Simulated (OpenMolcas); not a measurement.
# C2H7AlO (SMILES [CH3][Al]([CH3])[OH]): a chain of runs

We compute a single-point energy (HF/ANO-R0), then the energy (CASSCF(2,2)/ANO-R1), then the energy along one coordinate (CASPT2(2,2)/ANO-R1), then an energy scan (SC-NEVPT2(2,2)/ANO-R1), then the energy along one coordinate (MC-PDFT[tPBE](2,2)/ANO-R1) of C2H7AlO. 

The results are computed with OpenMolcas 26.06.

### 1 The system as given

The species is C2H7AlO (11 atoms), meant as a singlet with charge 0. SMILES: `[CH3][Al]([CH3])[OH]`. The shape is that of a PBE0-D4/def2-TZVP optimisation.

Bond lengths: C1–Al2 1.945 Å, Al2–C3 1.954 Å, Al2–O4 1.705 Å, C1–H5 1.095 Å, C1–H6 1.095 Å, C1–H7 1.092 Å, C3–H8 1.096 Å, C3–H9 1.094 Å, C3–H10 1.094 Å, O4–H11 0.955 Å. Some angles: C1–Al2–C3 124.1°, C1–Al2–O4 115.8°, C3–Al2–O4 120.1°, Al2–C1–H5 111.5°, Al2–C1–H6 111.0°, Al2–C1–H7 111.9°, Al2–C3–H8 110.5°, Al2–C3–H9 112.7°, Al2–C3–H10 111.9°, Al2–O4–H11 123.0°.

### 2 A single-point energy at HF/ANO-R0 (sfX2C) (run 1)

input.xyz reads:

```xyz
11

C     -0.015900     1.513700    -1.055700
Al    -0.229400    -0.242300    -0.246600
C      0.537500    -0.754200     1.475800
O     -1.135900    -1.369900    -1.148400
H      1.037800     1.807200    -1.105000
H     -0.523000     2.283700    -0.464200
H     -0.425500     1.548200    -2.067700
H      1.530400    -1.197100     1.337200
H     -0.068800    -1.495100     2.004500
H      0.667000     0.108000     2.136200
H     -1.308600    -2.259500    -0.845500
```

step1.inp reads:

```
&GATEWAY
  Coord=input.xyz
  Basis=ANO-R0
  Group=NoSym

&SEWARD

&SCF
  PrOrbitals=0

&LOCALISATION
  Occupied
  Freeze
  Pipek-Mezey

&LOCALISATION
  FileOrb=$Project.LocOrb
  Virtual
  Pipek-Mezey
```

The run is started by

```bash
$ export MOLCAS_MEM=1860
$ pymolcas step1.inp > step1.log
```

The log of the run (excerpt; [...] marks lines left out):

```text
--- Start Module: gateway ---
[...]
--- Stop Module: gateway /rc=_RC_ALL_IS_WELL_ ---
[...]
      Basis functions           31
[...]
       Convergence after  13 Iterations
[...]
::    Total SCF energy                               -396.4796484131
[...]
      Total spin, S                                     0.0000000000
[...]
      Total electronic charge=   40.000000
      Total            charge=   -0.000000
[...]
      Dipole Moment (debye):
      Origin of the operator (angstrom)=   -0.2321   -0.2503   -0.2563
                   X= -4.5189E-01               Y= -1.4819E+00               Z=  2.3285E-01           Total=  1.5667E+00
      Quadrupole Moment (debye*angstrom):
[...]
--- Start Module: localisation ---
[...]
--- Stop Module: localisation /rc=_RC_ALL_IS_WELL_ ---
--- Start Module: localisation ---
[...]
--- Stop Module: localisation /rc=_RC_ALL_IS_WELL_ ---
[...]
```

Run time: 3.3 s. Hardware: 1 thread of Arm Neoverse V1, shared host; peak memory 0.38 GiB.

### 3 The energy at CASSCF(2,2)/ANO-R1 (sfX2C, RICD fitting) (run 2)

input.xyz is that of step 2.

step2.input reads:

```
&GATEWAY
  COORD=input.xyz
  BASIS=ANO-R0
  GROUP=NoSym

&SEWARD

&RASSCF
  FILEORB=$CurrDir/step1.LocOrb
  ALTER=2
  1 11 20
  1 21 23
  SPIN=1
  NACTEL=2 0 0
  INACTIVE=19
  RAS2=2
  ORBLISTING=Nothing
>>> COPY $Project.RunFile RUNFIL1
>>> COPY $Project.RasOrb INPORB

&GATEWAY
  COORD=input.xyz
  BASIS=ANO-R1
  GROUP=NoSym
  RICD

&SEWARD
>>> COPY $Project.RunFile RUNFIL2

&EXPBAS

&RASSCF
  FILEORB=$Project.ExpOrb
  SPIN=1
  NACTEL=2 0 0
  INACTIVE=19
  RAS2=2
  ORBLISTING=Nothing
```

The run is started by

```bash
$ export MOLCAS_MEM=1860
$ pymolcas step2.input > step2.log
```

The log of the run (excerpt; [...] marks lines left out):

```text
--- Start Module: gateway ---
[...]
      Basis functions           31
[...]
      Number of active orbitals                  2
[...]
      Spin quantum number                      0.0
[...]
      Active orbitals                            2
[...]
      Number of CSFs                             3
[...]
      Number of root(s) required                 1
[...]
      Convergence after 12 iterations
[...]
      printout of CI-coefficients larger than  0.05 for root  1
      energy=    -396.490766
      conf/sym  11     Coeff  Weight
             1  20   0.99547 0.99096
             3  02  -0.09508 0.00904
      Natural orbitals and occupation numbers for root  1
      sym 1:   1.981919   0.018081
      ************************************************************************************************************************
      *                                                    Final results                                                     *
[...]
::    RASSCF root number  1 Total energy:   -396.49076591
[...]
      Basis functions           95
[...]
      Convergence after 14 iterations
[...]
::    RASSCF root number  1 Total energy:   -397.22552370
[...]
      Total electronic charge=   40.000000
      Total            charge=   -0.000000
[...]
```

It took 11 s on 1 thread of Arm Neoverse V1, shared host; peak memory 0.38 GiB.

### 4 The energy along one coordinate at CASPT2(2,2)/ANO-R1 (sfX2C, RICD fitting, ipea shift 0.25 Eh, pt2 variant SS) (run 3)

step3.input reads:

```
* C2H7AlO CASPT2
>>> COPY $CurrDir/step2.RasOrb $Project.RasOrb
>>> ForEach K in (1, 2, 3, 4, 5, 6, 7, 8, 9)
&GATEWAY
Coord=$CurrDir/point$K.xyz
Basis=ANO-R1
Group=NoSym
RICD
&SEWARD
&RASSCF
FileOrb=$Project.RasOrb
Spin=1
Nactel=2 0 0
Inactive=19
Ras2=2
OrbListing=Nothing
&CASPT2
Imaginary=0.2
Frozen=8
>>> EndDo
```

The run is started by

```bash
$ export MOLCAS_MEM=1860
$ pymolcas step3.input > step3.log
```

The log of the run:

```text
--- Start Module: gateway ---

                                              &GATEWAY

                       available to each process: 1.9 GB of memory, 1 thread

++    Symmetry information:
      ---------------------

                    Character Table for C1

                             E
                    a        1  x, y, xy, Rz, z, xz, Ry, yz, Rx, I
--

++    Basis set information:
      ----------------------

      Basis set label: C.ANO-R...3S2P1D.

      Electronic valence basis set:
      ------------------
      Associated Effective Charge   6.000000 au
      Associated Actual Charge      6.000000 au
      Nuclear Model: Finite nucleus - Gaussian distribution
        Gaussian exponent, Xi/bohr**(-2):  6.80775E+08

      Shell  nPrim  nBasis  Cartesian Spherical Contaminant
         s      12       3        X
         p       7       2        X
         d       3       1                 X

      Basis set label: AL.ANO-R...4S3P1D.

      Electronic valence basis set:
      ------------------
      Associated Effective Charge  13.000000 au
      Associated Actual Charge     13.000000 au
      Nuclear Model: Finite nucleus - Gaussian distribution
        Gaussian exponent, Xi/bohr**(-2):  4.43360E+08

      Shell  nPrim  nBasis  Cartesian Spherical Contaminant
         s      16       4        X
         p      11       3        X
         d       7       1                 X

      Basis set label: C.ANO-R...3S2P1D.

      Electronic valence basis set:
      ------------------
      Associated Effective Charge   6.000000 au
      Associated Actual Charge      6.000000 au
      Nuclear Model: Finite nucleus - Gaussian distribution
        Gaussian exponent, Xi/bohr**(-2):  6.80775E+08

      Shell  nPrim  nBasis  Cartesian Spherical Contaminant
         s      12       3        X
         p       7       2        X
         d       3       1                 X

      Basis set label: O.ANO-R...3S2P1D.

      Electronic valence basis set:
      ------------------
      Associated Effective Charge   8.000000 au
      Associated Actual Charge      8.000000 au
      Nuclear Model: Finite nucleus - Gaussian distribution
        Gaussian exponent, Xi/bohr**(-2):  5.86314E+08

      Shell  nPrim  nBasis  Cartesian Spherical Contaminant
         s      13       3        X
         p       8       2        X
         d       4       1                 X

      Basis set label: H.ANO-R...2S1P.

      Electronic valence basis set:
      ------------------
      Associated Effective Charge   1.000000 au
      Associated Actual Charge      1.000000 au
      Nuclear Model: Finite nucleus - Gaussian distribution
        Gaussian exponent, Xi/bohr**(-2):  2.12482E+09

      Shell  nPrim  nBasis  Cartesian Spherical Contaminant
         s       7       2        X
         p       4       1        X
--

++    Molecular structure info:
      -------------------------

                    ************************************************
                    **** Cartesian Coordinates / bohr, angstrom ****
                    ************************************************

     Center  Label                x              y              z                     x              y              z
        1      C1               0.169858       2.916159      -2.004336              0.089885       1.543165      -1.060649
        2      AL2             -0.233598      -0.402200      -0.475359             -0.123615      -0.212835      -0.251549
        3      C3               1.215632      -1.369551       2.779506              0.643285      -0.724735       1.470851
[... 7 lines of this table left out ...]
       11      H11             -2.272991      -4.214155      -1.607116             -1.202815      -2.230035      -0.850449

                    ***************************************
                    *    InterNuclear Distances / bohr    *
                    ***************************************

               1 C1            2 AL2           3 C3            4 O4            5 H5            6 H6
    1 C1       0.000000
    2 AL2      3.675875        0.000000
    3 C3       6.507388        3.691907        0.000000
    4 O4       5.848433        3.221674        5.995461        0.000000
[... 6 lines of this table left out ...]
   11 H11      7.547628        4.468893        6.285278        1.805615        8.738715        8.742557

               7 H7            8 H8            9 H9           10 H10          11 H11
    7 H7       0.000000
    8 H8       9.054049        0.000000
    9 H9       9.630509        3.322660        0.000000
   10 H10      8.647538        3.320301        3.342560        0.000000
   11 H11      7.739165        7.058777        6.048278        8.105711        0.000000

                    *******************************************
                    *    InterNuclear Distances / angstrom    *
                    *******************************************

               1 C1            2 AL2           3 C3            4 O4            5 H5            6 H6
    1 C1       0.000000
    2 AL2      1.945189        0.000000
    3 C3       3.443561        1.953673        0.000000
    4 O4       3.094857        1.704836        3.172661        0.000000
[... 6 lines of this table left out ...]
   11 H11      3.994032        2.364836        3.326026        0.955490        4.624329        4.626362

[... 155 lines left out ...]
      Convergence after 11 iterations
[... 12 lines left out ...]
      conf/sym  11     Coeff  Weight
[... 14 lines left out ...]
      RASSCF energy for state  1                   -397.21412159
[... 42 lines left out ...]
      Dipole Moment (debye):
[... 115 lines left out ...]
      Imaginary shift                            0.20
[... 51 lines left out ...]
      Total energy:            -397.7548427853
[... 308 lines left out ...]
                                         RASSCF iterations: Energy and convergence statistics
[... 21 lines left out ...]
      energy=    -397.225525
[... 11 lines left out ...]
++    Final optimization conditions:
[... 17 lines left out ...]
      Von Neumann Entropy (Root   1) =  0.07027
[... 99 lines left out ...]
 ###    WARNING: User changed nr of frozen orbitals.                         ###
[... 89 lines left out ...]
      Reference energy:        -397.2255251189
[... 243 lines left out ...]
      Nuclear repulsion energy =  154.20031701
[... 89 lines left out ...]
      printout of CI-coefficients larger than  0.05 for root  1
[... 9 lines left out ...]
      *                                                    Final results                                                     *
[... 19 lines left out ...]
::    RASSCF root number  1 Total energy:   -397.22152175
[... 88 lines left out ...]
      Spin density orbitals for root   1 are written to the SPDORB.1 file
[... 98 lines left out ...]
  FINAL CASPT2 RESULT:
[... 25 lines left out ...]
::    CASPT2 Root  1     Total energy:   -397.76052430
[... 306 lines left out ...]
      Note: transformation to natural orbitals
[... 8 lines left out ...]
      Natural orbitals and occupation numbers for root  1
[... 20 lines left out ...]
      Final state energy(ies):
[... 90 lines left out ...]
      Natural orbitals for root   1 are written to the RASORB.1 file
[... 72 lines left out ...]
 Compute H0 matrices for state    1
[... 34 lines left out ...]
      Reference weight:           0.84819
[... 314 lines left out ...]
      Convergence after 12 iterations
[... 12 lines left out ...]
      conf/sym  11     Coeff  Weight
[... 14 lines left out ...]
      RASSCF energy for state  1                   -397.16893711
[... 42 lines left out ...]
      Dipole Moment (debye):
[... 112 lines left out ...]
      Imaginary shift                            0.20
[... 50 lines left out ...]
      Total energy:            -397.7038520729
[... 306 lines left out ...]
                                         RASSCF iterations: Energy and convergence statistics
[... 21 lines left out ...]
      energy=    -397.131482
[... 11 lines left out ...]
++    Final optimization conditions:
[... 17 lines left out ...]
      Von Neumann Entropy (Root   1) =  0.37371
[... 99 lines left out ...]
 ###    WARNING: User changed nr of frozen orbitals.                         ###
[... 87 lines left out ...]
      Reference energy:        -397.1314823704
[... 241 lines left out ...]
      Nuclear repulsion energy =  151.90359536
[... 89 lines left out ...]
      printout of CI-coefficients larger than  0.05 for root  1
[... 9 lines left out ...]
      *                                                    Final results                                                     *
[... 19 lines left out ...]
::    RASSCF root number  1 Total energy:   -397.09921772
[... 90 lines left out ...]
      Spin density orbitals for root   1 are written to the SPDORB.1 file
[... 96 lines left out ...]
  FINAL CASPT2 RESULT:
[... 25 lines left out ...]
::    CASPT2 Root  1     Total energy:   -397.62815267
[... 304 lines left out ...]
      Note: transformation to natural orbitals
[... 8 lines left out ...]
      Natural orbitals and occupation numbers for root  1
[... 20 lines left out ...]
      Final state energy(ies):
[... 92 lines left out ...]
      Natural orbitals for root   1 are written to the RASORB.1 file
[... 72 lines left out ...]
 Compute H0 matrices for state    1
[... 32 lines left out ...]
      Reference weight:           0.84948
[... 315 lines left out ...]
      Convergence after 11 iterations
[... 12 lines left out ...]
      conf/sym  11     Coeff  Weight
[... 14 lines left out ...]
      RASSCF energy for state  1                   -397.06596528
[... 42 lines left out ...]
      Dipole Moment (debye):
[... 22 lines left out ...]
                   C1       AL2      C3       O4       H5       H6       H7       H8       H9       H10
      Nuclear      6.0000  13.0000   6.0000   8.0000   1.0000   1.0000   1.0000   1.0000   1.0000   1.0000
      Electronic  -6.7576 -11.9963  -7.0345  -8.8167  -1.0167  -0.7607  -0.7534  -0.7586  -0.7655  -0.7575

      Total       -0.7576   1.0037  -1.0345  -0.8167  -0.0167   0.2393   0.2466   0.2414   0.2345   0.2425

                   H11
      Nuclear      1.0000
      Electronic  -0.5826

      Total        0.4174
--

      Natural Bond Order analysis for root number:  1

++    Natural Bond Order analysis
      ---------------------------
      Based on LoProp computed density
      -------------------------------------------------------------------------------------
      Atom A       Atom B       Bond Order
      -------------------------------------------------------------------------------------
      NBO located      0.997 non-bonded electrons on atom C1
      NBO located      0.992 non-bonded electrons on atom AL2
      NBO located      1.000 non-bonded electrons on atom AL2
      NBO located      0.999 non-bonded electrons on atom AL2
      NBO located      0.998 non-bonded electrons on atom AL2
      NBO located      0.997 non-bonded electrons on atom AL2
      NBO located      0.996 non-bonded electrons on atom C3
      NBO located      0.999 non-bonded electrons on atom O4
      The remaining   14.960 electrons are to be considered as diffuse
--

--

      Average orbitals are written to the RASORB file
      Natural orbitals for root   1 are written to the RASORB.1 file
      Spin density orbitals for root   1 are written to the SPDORB.1 file

--- Stop Module: rasscf /rc=_RC_ALL_IS_WELL_ ---
--- Module rasscf spent 3 seconds ---

--- Start Module: caspt2 ---

                                              &CASPT2

                       available to each process: 1.9 GB of memory, 1 thread

 ###############################################################################
 ###    WARNING: User changed nr of frozen orbitals.                         ###
 ###############################################################################

++    Wave function specifications:
      -----------------------------

      Number of closed shell electrons          22
      Number of electrons in active shells       2
      Max number of holes in RAS1 space          0
      Max number of electrons in RAS3 space      0
      Number of inactive orbitals               11
      Number of active orbitals                  2
      Number of secondary orbitals              74
      Spin quantum number                      0.0
      State symmetry                             1
      Number of CSFs                             3
      Number of CASSCF root(s) available         1
      CASPT2 state passed to geometry opt.       1
      A file JOBMIX will be created
      This is a CASSCF or RASSCF reference function
--

++    Orbital specifications:
      -----------------------

      Symmetry species                           1
                                                 a
      Frozen orbitals                            8
      Inactive orbitals                         11
      Active orbitals                            2
      Secondary orbitals                        74
      Deleted orbitals                           0
      Number of basis functions                 95
--

++    CASPT2 specifications:
      ----------------------

      Type of calculation                        SS-CASPT2
      Fock operator                              state-specific
      IPEA shift                                 0.25
      Real shift                                 0.00
      Imaginary shift                            0.20
      The input orbitals will be transformed to quasi-canonical
--

--------------------------------------------------------------------------------
 Estimated memory requirements:
  POLY3 :                   250070
  RHS:                      646576
  SIGMA :                   616300
  PRPCTL:                        0
 Available workspace:    232483962

++ CASPT2 computation for group   1

********************************************************************************
 Multi-State initialization phase begins for group   1
--------------------------------------------------------------------------------
********************************************************************************
 Compute H0 matrices for state    1
--------------------------------------------------------------------------------
--------------------------------------------------------------------------------
 H0 matrices have been computed.

********************************************************************************
  CASPT2 EQUATION SOLUTION
--------------------------------------------------------------------------------

  Total nr of CASPT2 parameters:
   Before reduction:      488556
   After  reduction:      476352

 Variance of |WF0>:       1.8397998459

 The contributions to the second order correlation energy in atomic units.
-----------------------------------------------------------------------------------------------------------------------------
  IT.      VJTU        VJTI        ATVX        AIVX        VJAI        BVAT        BJAT        BJAI        TOTAL       RNORM
-----------------------------------------------------------------------------------------------------------------------------
   1    -0.000000   -0.000075   -0.000000   -0.006535   -0.006931   -0.000227   -0.032390   -0.475172   -0.521329    0.001208
   2    -0.000000   -0.000076   -0.000000   -0.006578   -0.006934   -0.000227   -0.032424   -0.475179   -0.521419    0.000122
   3    -0.000000   -0.000076   -0.000000   -0.006579   -0.006934   -0.000227   -0.032424   -0.475178   -0.521419    0.000017
   4    -0.000000   -0.000076   -0.000000   -0.006579   -0.006934   -0.000227   -0.032423   -0.475178   -0.521418    0.000002
-----------------------------------------------------------------------------------------------------------------------------

  FINAL CASPT2 RESULT:

      Reference energy:        -397.0659652830
      E2 (Non-variational):      -0.5214175378
      Shift correction:          -0.0028110218
      E2 (Variational):          -0.5242285597
      Total energy:            -397.5901938427
      Residual norm:              0.0000002778
      Reference weight:           0.85043

      Contributions to the CASPT2 correlation energy
      Active & Virtual Only:         -0.0002267891
      One Inactive Excited:          -0.0390019419
      Two Inactive Excited:          -0.4821888068

++ Denominators, etc.
--------------------------------------------------------------------------------------------------------------
 Report on small energy denominators, large coefficients, and large energy contributions.
CASE  SYMM ACTIVE-MIX  NON-ACTIVE INDICES          DENOMINATOR     RHS VALUE       COEFFICIENT     CONTRIBUTION
ATVX     1  Mu1.0001  Se1.022                       0.27169652     -0.00000082     -0.00007555      0.00000000
--

   (Skipping property calculation,
    use PROP keyword to activate)
--

  Total CASPT2 energies:
::    CASPT2 Root  1     Total energy:   -397.59019384

  A NEW JOBIPH FILE NAMED 'JOBMIX' IS PREPARED.
********************************************************************************
--- Stop Module: caspt2 /rc=_RC_ALL_IS_WELL_ ---
--- Module caspt2 spent 1 second ---

>>> END FOREACH

.##################.
.# Happy landing! #.
.##################.

    Timing: Wall=77.93 User=71.28 System=6.53
```

Run time: 79 s. Hardware: 1 thread of Arm Neoverse V1, shared host; peak memory 0.085 GiB.

The scan, from its lowest point:

```csv
H5–C1 (Å),energy (kJ/mol)
0.985,27.9
1.095,0.0
1.204,12.9
1.369,68.5
1.588,161.7
1.861,268.0
2.190,360.5
2.628,427.3
3.285,460.1
```

(Continued in part 2 of 3.)
